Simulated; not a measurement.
# CH3Cl2NSi: ladder of methods at one geometry

How do the methods compare on CH3Cl2NSi, in result and in cost? The task is a ladder of methods at one geometry, for CH3Cl2NSi. SMILES: C=N[SiH](Cl)Cl.

Program: the Python package of the program. The levels of theory stand in the script. These are calculated values, not measurements.

## 1. The system

Bond lengths: C1–N2 1.310 Å, N2–Si3 1.744 Å, Si3–Cl4 1.943 Å, Si3–Cl5 2.043 Å, C1–H6 1.074 Å, C1–H7 1.129 Å, Si3–H8 1.529 Å. Angles: C1–N2–Si3 115.9°, N2–C1–H6 127.2°, N2–C1–H7 117.2°, H6–C1–H7 114.8°, N2–Si3–Cl4 112.8°, N2–Si3–Cl5 111.5°, N2–Si3–H8 107.1°, Cl4–Si3–Cl5 108.0°, Cl4–Si3–H8 110.5°, Cl5–Si3–H8 106.9°.

No structure file is read: the coordinates are typed or built in the script.

## 2. Script

The input, ch3cl2nsi.py:

```python
from pathlib import Path

import dft
import numpy as np

BASIS_SET = 'cc-pVDZ'


def main() -> None:
    geometry_ang = [
        ('C', (0.72, 1.0331, 0.8557)),
        ('N', (-0.4145, 0.3808, 0.8034)),
        ('Si', (-0.5511, -0.8068, -0.4661)),
        ('Cl', (-2.1901, -1.8445, -0.3542)),
        ('Cl', (-0.4788, 0.0602, -2.3151)),
        ('H', (1.5273, 0.9905, 0.1488)),
        ('H', (0.8097, 1.8514, 1.629)),
        ('H', (0.6695, -1.7218, -0.3574)),
    ]
    geometry = dft.Crystal.molecule()
    for symbol, xyz in geometry_ang:
        geometry = geometry.atom(symbol, xyz)

    calc = geometry.calculation().basis(gaussian=BASIS_SET)

    print('functional    E (Ha)        dipole (D)   HOMO (eV)  LUMO (eV)')
    for name in ['blyp', 'pbe0', 'b3lyp', 'hse06', 'pbe', 'cam_b3lyp']:
        data = calc.functional(name).forces().orbitals().run(runs_dir='runs').report
        lines = Path(data['orbitals_path']).read_text().splitlines()
        field_of = lambda key: [line.split('=')[1].strip() for line in lines if line.startswith(key)]
        orbitals = [(27.211386 * float(e), s, float(n)) for e, s, n in zip(field_of('Ene='), field_of('Spin='), field_of('Occup='))]
        homo = max(e for e, _, n in orbitals if n > 0.5)
        lumo = min(e for e, _, n in orbitals if n < 0.5)
        dipole = 4.803205 * np.linalg.norm(data['charge_distribution']['dipole_moment_e_ang'])
        print(f'{name:10s} {data["free_energy_ev"] / 27.211386246:14.6f} {dipole:9.3f} {homo:11.3f} {lumo:10.3f}')


if __name__ == '__main__':
    main()
```

## 3. The calls as engine input

The package turns the script's settings into the engine's input (first run):

```yaml
crystal:
  periodic: [false, false, false]
  atoms:
    - { symbol: C, position_ang: [0.72, 1.0331, 0.8557] }
    - { symbol: "N", position_ang: [-0.4145, 0.3808, 0.8034] }
    - { symbol: Si, position_ang: [-0.5511, -0.8068, -0.4661] }
    - { symbol: Cl, position_ang: [-2.1901, -1.8445, -0.3542] }
    - { symbol: Cl, position_ang: [-0.4788, 0.0602, -2.3151] }
    - { symbol: H, position_ang: [1.5273, 0.9905, 0.1488] }
    - { symbol: H, position_ang: [0.8097, 1.8514, 1.629] }
    - { symbol: H, position_ang: [0.6695, -1.7218, -0.3574] }
basis:
  gaussian:
    orbitals: cc-pVDZ
hamiltonian:
  xc: blyp
output:
  orbitals: {}
  forces: true
```

## 4. Running it

Command:

```console
$ python ch3cl2nsi.py
```

Log:

```text
functional    E (Ha)        dipole (D)   HOMO (eV)  LUMO (eV)
blyp         -1304.583107     1.865      -6.083     -2.611
pbe0         -1304.106334     2.163      -7.719     -1.757
b3lyp        -1304.682893     2.060      -7.441     -1.936
hse06        -1304.079891     2.160      -7.316     -2.148
pbe          -1303.992595     1.932      -6.233     -2.814
cam_b3lyp    -1304.618940     2.158      -9.081     -0.464
```

Wall time 32 s (1 thread of Arm Neoverse V1, shared host); peak memory 0.31 GiB.

## 5. Inputs of later runs

The engine's inputs for some of the other runs:

Run 3, against run 1:

```diff
@@ -16 +16 @@
-  xc: blyp
+  xc: b3lyp
```

Run 4, against run 1:

```diff
@@ -16 +16 @@
-  xc: blyp
+  xc: hse06
```

Run 6, against run 1:

```diff
@@ -16 +16 @@
-  xc: blyp
+  xc: cam_b3lyp
```

Lines on the test bed's own set-up are left out of the output.

## 6. What each run gave

From the records of these 6 runs:

```tsv
run	functional	energy (eV)	SCF cycles	CPU time (s)
1	blyp	-35499.5148	19	4
2	pbe0	-35486.5412	17	5.6
3	b3lyp	-35502.2301	17	5.7
4	hse06	-35485.8216	17	6.1
5	pbe	-35483.4462	18	3.9
6	cam_b3lyp	-35500.4899	17	6
```

Totals under unlike functionals or potentials can't be compared directly.

The fields below are those of run 1.

## 7. Orbitals and fields

The fields below are evaluated on a grid from the run's orbitals.

Frontier orbitals at BLYP/cc-pVDZ, with the share of their density that lies nearest to each atom:

```tsv
orbital	energy (eV)	lies on
HOMO	-6.08	N2 63 %; H6, H7 about 8 % each; H8 6 %
LUMO	-2.61	C1 39 %; N2 33 %; H6, H7 about 8 % each
```

ELF in a plane through or near 4 of the atoms.

Values, 10 rows by 14 columns:
```
0.00 0.00 0.00 0.00 0.00 0.00 0.00 0.00 0.00 0.00 0.00 0.00 0.00 0.00
0.00 0.00 0.00 0.00 0.00 0.00 0.00 0.00 0.00 0.03 0.08 0.03 0.00 0.00
0.00 0.00 0.00 0.00 0.00 0.05 0.47 0.09 0.02 0.56 0.76 0.51 0.10 0.00
0.00 0.00 0.30 0.83 0.14 0.28 0.93 0.66 0.09 0.77 0.37 0.84 0.47 0.03
0.00 0.00 0.95 1.00 0.97 0.57 0.43 0.86 0.16 0.74 0.34 0.88 0.61 0.06
0.00 0.00 0.31 0.65 0.61 0.55 0.32 0.43 0.29 0.19 0.20 0.26 0.14 0.00
0.00 0.00 0.00 0.02 0.65 0.86 0.02 0.36 0.80 0.80 0.41 0.03 0.00 0.00
0.00 0.00 0.00 0.00 0.12 0.10 0.05 0.72 0.86 0.87 0.70 0.17 0.00 0.00
0.00 0.00 0.00 0.00 0.00 0.00 0.03 0.38 0.64 0.64 0.30 0.02 0.00 0.00
0.00 0.00 0.00 0.00 0.00 0.00 0.00 0.01 0.04 0.04 0.00 0.00 0.00 0.00
```
The map spans 10.4 Å across and 8.6 Å up, centred on the molecule. Atoms in the plane (x, y in Å): C1 (-1.5, 0.1), N2 (-0.4, 0.8), Cl4 (2.6, 1.2), H7 (-2.5, 0.6).

On the surface of density 0.002 e/bohr³ the electrostatic potential runs from -1.06 V near N2 to 1.21 V near H6.

## 8. Summary of results

| quantity | value |
| --- | --- |
| runs compared | 6 |
| HOMO-LUMO gap of the mean field (BLYP/cc-pVDZ) | 3.47 eV |

**Reading.** All 6 runs converged, in 17 to 19 cycles. Notes:
- The geometry is a force-field or estimated start, not a minimum of this method, and the basis set is short of its limit. A lower total doesn't mark the better method: functionals have no common bound, and MP2 and coupled cluster aren't variational.
- b3lyp holds the VWN-RPA fit, as in Gaussian; the form of ORCA and Turbomole is b3lyp5.
- Levels such as HOMO and LUMO are orbital energies: with these approximate functionals they aren't the ionisation energy and electron affinity, and their gap isn't the fundamental gap.
- For Al to Cl the sets with a tight d function, cc-pV(X+d)Z, are usual.
- hse06 follows the composition of plane-wave codes, whose totals differ by tens of mHa, up to about 0.1 Ha, from the form usual in Gaussian-basis programs (wpbeh).
